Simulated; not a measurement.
# V3Te8Mo: one candidate of a structure search

The task: take a trial cell of V3Te8Mo to zero force and stress.

Computed with an electronic-structure code (DFT PBE, scalar-relativistic, plane waves, PAW, unless a step's input says otherwise).

## (1) The system as given

Symmetry: P3m1, No. 156, trigonal system. The conventional cell has a = 3.593 Å, b = 3.593 Å, c = 29.901 Å, α = 90.00°, β = 90.00°, γ = 120.00°. V (site symmetry 3m) is surrounded by 6 Te at 2.72 Å. Te (site symmetry 3m) has 3 Mo at 2.74 Å in its first shell of neighbours. Te (site symmetry 3m) is surrounded by 3 V at 2.72 Å. Only part of the 12 independent sites is listed.

Structure file:

```cif
data_structure
_symmetry_space_group_name_H-M 'P3m1'
_symmetry_Int_Tables_number 156
_cell_length_a 3.5930
_cell_length_b 3.5930
_cell_length_c 29.9011
_cell_angle_alpha 90.000
_cell_angle_beta 90.000
_cell_angle_gamma 120.000
_cell_volume 334.30
loop_
_atom_site_label
_atom_site_type_symbol
_atom_site_symmetry_multiplicity
_atom_site_Wyckoff_symbol
_atom_site_fract_x
_atom_site_fract_y
_atom_site_fract_z
_atom_site_occupancy
V1 V 1 c 0.66667 0.33333 0.25012 1
V2 V 1 a 0.00000 0.00000 0.50039 1
V3 V 1 c 0.66667 0.33333 0.74944 1
Te1 Te 1 c 0.66667 0.33333 0.94004 1
Te2 Te 1 c 0.66667 0.33333 0.44173 1
Te3 Te 1 a 0.00000 0.00000 0.69078 1
Te4 Te 1 a 0.00000 0.00000 0.19147 1
Te5 Te 1 c 0.66667 0.33333 0.06008 1
Te6 Te 1 c 0.66667 0.33333 0.55903 1
Te7 Te 1 a 0.00000 0.00000 0.80810 1
Te8 Te 1 a 0.00000 0.00000 0.30878 1
Mo1 Mo 1 a 0.00000 0.00000 0.00006 1
```

The start is the relaxed end of an invented cell (made as: elements ordered on the sites of the Te2Mo type, V/Mo on Mo (P-6m2, No. 187)), taken up again for a closer look.

## (2) A first look at the guess

input.yaml reads:

```yaml
crystal:
  lattice:
    - [3.593016, 0.0, 0.0]
    - [-1.796508, 3.1116431, 0.0]
    - [0.0, 0.0, 29.9011472]
  atoms:
    - { symbol: V, position: [0.3333333, 0.6666667, 0.250118], spin: 1.11 }
    - { symbol: V, position: [0.6666667, 0.3333333, 0.500386], spin: 1.11 }
    - { symbol: V, position: [0.3333333, 0.6666667, 0.749437], spin: -1.11 }
    - { symbol: Te, position: [0.3333333, 0.6666667, 0.940037] }
    - { symbol: Te, position: [0.3333333, 0.6666667, 0.441727] }
    - { symbol: Te, position: [0.6666667, 0.3333333, 0.690777] }
    - { symbol: Te, position: [0.6666667, 0.3333333, 0.19147] }
    - { symbol: Te, position: [0.3333333, 0.6666667, 0.060083] }
    - { symbol: Te, position: [0.3333333, 0.6666667, 0.559026] }
    - { symbol: Te, position: [0.6666667, 0.3333333, 0.808095] }
    - { symbol: Te, position: [0.6666667, 0.3333333, 0.308783] }
    - { symbol: Mo, position: [0.6666667, 0.3333333, 6.0e-05] }
basis:
  ecutwfc: 420
kpoints:
  mp_grid: { grid: [6, 6, 1] }
hamiltonian:
  xc: pbe
scf:
  occupations: { method: gaussian, width: 0.1 }
  lower_state_search: "off"
output:
  forces: true
  stress: true
  eigenvalues: true
  populations: true
magnetization:
  spin_polarized: true
```

Started as:

```console
$ dft run input.yaml --threads 4 --pin off --max-ram 8192MiB --backend cpu --events-out ev --progress --plain --runs-dir out
```

What it wrote:

```text
[... 57 lines left out ...]
SCF 1 converged in 25 iterations: F = -69536.461973 eV  dr2 = 6.71e-8
SCF converged after 25 iterations
Magnetization: 0.9878 μB (90.9939 up, 90.0061 down)
Absolute magnetization: 4.2404 μB (∫|ρ↑−ρ↓|, with the PAW one-centre terms)
Spin contamination: 1.1417 ħ² per cell (⟨S²⟩ above its minimum at these occupations)
Per-site moments (μB) at R_I (Å): [(1.0023391421597918, 1.1204912803408644), (1.007075911026623, 1.1204275801045283), (-1.0063733999196818, 1.120570912762836), (-0.00013647931659915188, 1.1315143218128798), (-0.06599370652701776, 1.1205788764404865), (0.06564373088681656, 1.120586840197303), (-0.06503691327172026, 1.1204912803408644), (0.00019942699190407474, 1.1315143218128798), (-0.06538871852018473, 1.1204275801045283), (0.0656485576819009, 1.120570912762836), (-0.06560521888942374, 1.1206266601688222), (0.00011676442965776506, 1.1315143218128798)]
Free energy (F): -69536.461973 eV
Harris-Foulkes:  -69536.461973 eV  (|F-HF|=6.47e-8)
Internal energy: -69536.454623 eV  (E = F + TS)
E sigma→0 (E₀):  -69536.458298 eV
Entropy (-TS):   -0.007350 eV (-0.612 meV/atom)
Fermi energy:    9.634401 eV
--- Per-component energies (eV) ---
  E_band       = -2862.687038
  E_kinetic    = 2892.865159
  E_local      = -18380.046752  (includes V_loc(G=0)·N_el)
  E_nonlocal   = -2469.099317
  E_hartree    = 10217.017308
  E_xc         = -1567.652928
  E_vxc        = -1556.188380  (∫ρ·V_xc dr)
  E_paw        = -43843.190091  (= ΣΔE_a)
  E_vpaw       = -3784.245092  (= ΣTr[D̂ρ^β])
  E_aug_tail   = -0.000773  (compensation charges beyond the density's cutoff)
  E_ewald      = -16386.347228
  E_smearing   = -0.007350  (= −TS)
  E_closure    = -0.000000  (closes the sum)
  Σ components = -69536.461973   (vs F -69536.461973, Δ=0.00e0)
--- Forces (eV/Å), atoms counted from 1 ---
  atom   1  V      0.00000000    -0.00000000    -0.00145493
  atom   2  V     -0.00000000     0.00000000     0.00186511
  atom   3  V      0.00000000    -0.00000000    -0.00187947
  atom   4  Te     0.00000000    -0.00000000    -0.01546372
  atom   5  Te     0.00000000    -0.00000000     0.00590224
  atom   6  Te    -0.00000000     0.00000000     0.01222698
  atom   7  Te    -0.00000000     0.00000000     0.01366764
  atom   8  Te     0.00000000    -0.00000000     0.01499921
  atom   9  Te     0.00000000    -0.00000000    -0.00742664
  atom  10  Te    -0.00000000     0.00000000    -0.01188046
  atom  11  Te    -0.00000000     0.00000000    -0.01054059
  atom  12  Mo    -0.00000000     0.00000000    -0.00001494
  max |Σ_I F_I| component: 4.39e-7 eV/Å
--- Stress (GPa, compression-positive) ---
        0.126166       0.000000      -0.000000
        0.000000       0.126166       0.000000
       -0.000000      -0.000000      -0.029234
  P = ⅓ Tr σ = 0.0744 GPa (0.744 kbar)
--- Band table (eV; the first three rows and the last of 14) ---
  k-point 0 ↑: bands = ["-55.0370", "-55.0259", "-54.0251", "-51.1583", "-28.9312", "-28.9312", "-28.9205", "-28.9205", "-28.7967", "-28.7855", "-27.8942", "-27.8942", "-27.8737", "-26.9359", "-26.9359", "-26.9252", "-26.9252", "-26.8709", "-26.8709", "-26.8603", "-26.8603", "-26.8473", "-26.8380", "-26.7815", "-26.7815", "-26.7736", "-26.7736", "-26.7610", "-26.7610", "-26.7535", "-26.7535", "-26.7475", "-26.7475", "-26.7422", "-26.7422", "-26.7216", "-26.7216", "-26.7144", "-26.7144", "-26.7142", "-26.7059", "-26.7059", "-26.7017", "-26.6991", "-26.6991", "-26.6978", "-26.6922", "-26.6922", "-26.6882", "-26.6882", "-26.6850", "-26.6840", "-26.6723", "-25.2799", "-25.1841", "-25.1841", "-2.8937", "-2.7988", "-2.7773", "-2.7215", "-1.9712", "-1.8711", "-1.8289", "-1.7433", "4.5092", "4.7846", "4.9291", "5.3085", "7.3498", "7.8600", "7.8600", "8.0675", "8.1080", "8.2869", "8.2869", "8.2974", "8.2974", "8.6311", "8.6311", "8.9241", "8.9241", "9.0408", "9.0706", "9.0706", "9.0824", "9.0824", "9.1666", "9.4905", "9.4905", "9.4947", "9.5366", "10.4873", "12.4090", "12.4090", "12.4308", "12.4308", "12.4456", "12.4456", "12.4821", "12.4821", "12.4896", "12.4896", "12.5219", "12.5219", "12.7160", "12.7160", "12.7755", "12.7755", "14.6561", "15.2642", "15.4096"]
  k-point 1 ↑: bands = ["-55.0363", "-55.0253", "-54.0245", "-51.1566", "-28.9390", "-28.9336", "-28.9282", "-28.9229", "-28.7980", "-28.7868", "-27.9010", "-27.8968", "-27.8777", "-26.9333", "-26.9310", "-26.9288", "-26.9211", "-26.8728", "-26.8716", "-26.8660", "-26.8607", "-26.8456", "-26.8358", "-26.7790", "-26.7775", "-26.7751", "-26.7707", "-26.7601", "-26.7571", "-26.7538", "-26.7500", "-26.7463", "-26.7436", "-26.7428", "-26.7388", "-26.7219", "-26.7199", "-26.7174", "-26.7131", "-26.7107", "-26.7066", "-26.7059", "-26.6999", "-26.6996", "-26.6988", "-26.6952", "-26.6929", "-26.6923", "-26.6891", "-26.6879", "-26.6824", "-26.6818", "-26.6702", "-25.2656", "-25.2126", "-25.1892", "-2.5461", "-2.4619", "-2.4397", "-2.3851", "-1.7147", "-1.6006", "-1.5484", "-1.4681", "4.8821", "5.1452", "5.2750", "5.6482", "7.1014", "7.1684", "7.4962", "7.5137", "7.6804", "7.8793", "7.9331", "8.1423", "8.1716", "8.2093", "8.4573", "8.4693", "8.6999", "8.7389", "8.7529", "8.8250", "8.8538", "9.0244", "9.0893", "9.1153", "9.2851", "9.3074", "9.3396", "10.2853", "11.1023", "11.1887", "11.3811", "11.4628", "11.5521", "11.6928", "11.7331", "11.7684", "11.7819", "11.8376", "12.1009", "12.1601", "12.4587", "12.5186", "12.6329", "12.7744", "15.2429", "16.0003", "16.0164"]
  k-point 2 ↑: bands = ["-55.0351", "-55.0240", "-54.0232", "-51.1532", "-28.9545", "-28.9438", "-28.9384", "-28.9276", "-28.8006", "-28.7893", "-27.9147", "-27.9021", "-27.8855", "-26.9377", "-26.9279", "-26.9213", "-26.9130", "-26.8767", "-26.8755", "-26.8725", "-26.8615", "-26.8426", "-26.8311", "-26.7798", "-26.7739", "-26.7695", "-26.7648", "-26.7603", "-26.7533", "-26.7494", "-26.7468", "-26.7429", "-26.7421", "-26.7358", "-26.7318", "-26.7239", "-26.7227", "-26.7133", "-26.7108", "-26.7092", "-26.7062", "-26.7051", "-26.6999", "-26.6983", "-26.6960", "-26.6951", "-26.6928", "-26.6899", "-26.6885", "-26.6871", "-26.6773", "-26.6771", "-26.6656", "-25.2694", "-25.2373", "-25.1994", "-1.6749", "-1.6118", "-1.5817", "-1.5364", "-1.1083", "-0.9045", "-0.8418", "-0.7803", "5.2083", "5.4983", "5.5532", "5.6625", "5.9169", "5.9612", "6.0513", "6.2115", "6.4186", "6.4360", "6.4978", "6.5119", "7.5497", "8.1013", "8.1765", "8.1954", "8.3759", "8.4467", "8.4673", "8.6880", "8.7456", "8.7789", "8.8564", "8.8651", "8.8779", "8.8949", "9.1734", "9.8061", "10.4388", "10.5542", "10.7361", "10.7739", "11.0364", "11.2121", "11.4481", "11.4544", "11.5265", "11.8553", "12.0353", "12.4456", "12.4545", "12.5396", "12.7417", "13.0768", "14.3324", "14.5431", "14.7225"]
  k-point 6 ↓: bands = ["-55.0384", "-54.0219", "-54.0061", "-51.1506", "-28.9605", "-28.9564", "-28.8067", "-27.9210", "-27.9093", "-27.9059", "-27.8941", "-27.8905", "-27.8741", "-26.9380", "-26.9203", "-26.9158", "-26.9154", "-26.8882", "-26.8770", "-26.8652", "-26.8648", "-26.8418", "-26.8282", "-26.7704", "-26.7694", "-26.7643", "-26.7581", "-26.7566", "-26.7565", "-26.7546", "-26.7545", "-26.7535", "-26.7519", "-26.7475", "-26.7463", "-26.7243", "-26.7223", "-26.7136", "-26.7118", "-26.7115", "-26.7097", "-26.7043", "-26.7036", "-26.7018", "-26.7011", "-26.6989", "-26.6924", "-26.6900", "-26.6898", "-26.6874", "-26.6860", "-26.6791", "-26.6760", "-25.2787", "-25.2402", "-25.2161", "-0.7912", "-0.7468", "-0.7348", "-0.6949", "-0.5204", "-0.1810", "-0.1682", "-0.1137", "5.2026", "5.3253", "5.4844", "5.6335", "5.6480", "5.8125", "5.8277", "5.8692", "5.8882", "5.9574", "5.9691", "5.9937", "6.5164", "6.5977", "6.6674", "6.7044", "6.7636", "6.8940", "7.0519", "7.0572", "7.9024", "8.4307", "8.6325", "8.6469", "9.4971", "9.5473", "10.0081", "10.4365", "10.4762", "10.5385", "10.9583", "11.0589", "11.2502", "11.2655", "11.3977", "11.5047", "11.6761", "11.8915", "11.9043", "11.9478", "12.4877", "12.8497", "12.8573", "13.3417", "13.6052", "14.0201", "14.3050"]
--- Löwdin populations: 12 sites ---
  site symbol       q [e]    m [muB]
     0      V     12.5189     1.2345
     1      V     12.5188     1.2404
     2      V     12.5189    -1.2392
     3     Te     15.8895    -0.0002
     4     Te     16.1240    -0.1415
     5     Te     16.1228     0.1410
     6     Te     16.1284    -0.1399
     7     Te     15.8894     0.0003
     8     Te     16.1239    -0.1405
     9     Te     16.1283     0.1411
    10     Te     16.1229    -0.1407
    11     Mo     14.0209     0.0001
  spilling = 0.004935 (of n_electrons = 181.000000)
```

Wall time 32 s (4 threads of Arm Neoverse V2, shared host); peak memory 1.2 GiB.

By site:

```
atom  moment in the atom's sphere (μB)  Löwdin electrons
  V1                              1.00             12.52
  V2                              1.01             12.52
  V3                             -1.01             12.52
 Te4                              0.00             15.89
 Te5                             -0.07             16.12
 Te6                              0.07             16.12
 Te7                             -0.07             16.13
 Te8                              0.00             15.89
 Te9                             -0.07             16.12
Te10                              0.07             16.13
Te11                             -0.07             16.12
Mo12                              0.00             14.02
```

The Löwdin counts miss 0.89 of the 181 electrons, which the atomic orbitals do not span, so they are no charges.

From the probe: pressure 0.1 GPa, largest force 0.02 eV/Å, gap on this mesh 0.15 eV. The relaxation goes to the converged mesh at once.

(Continued in part 2 of 3.)
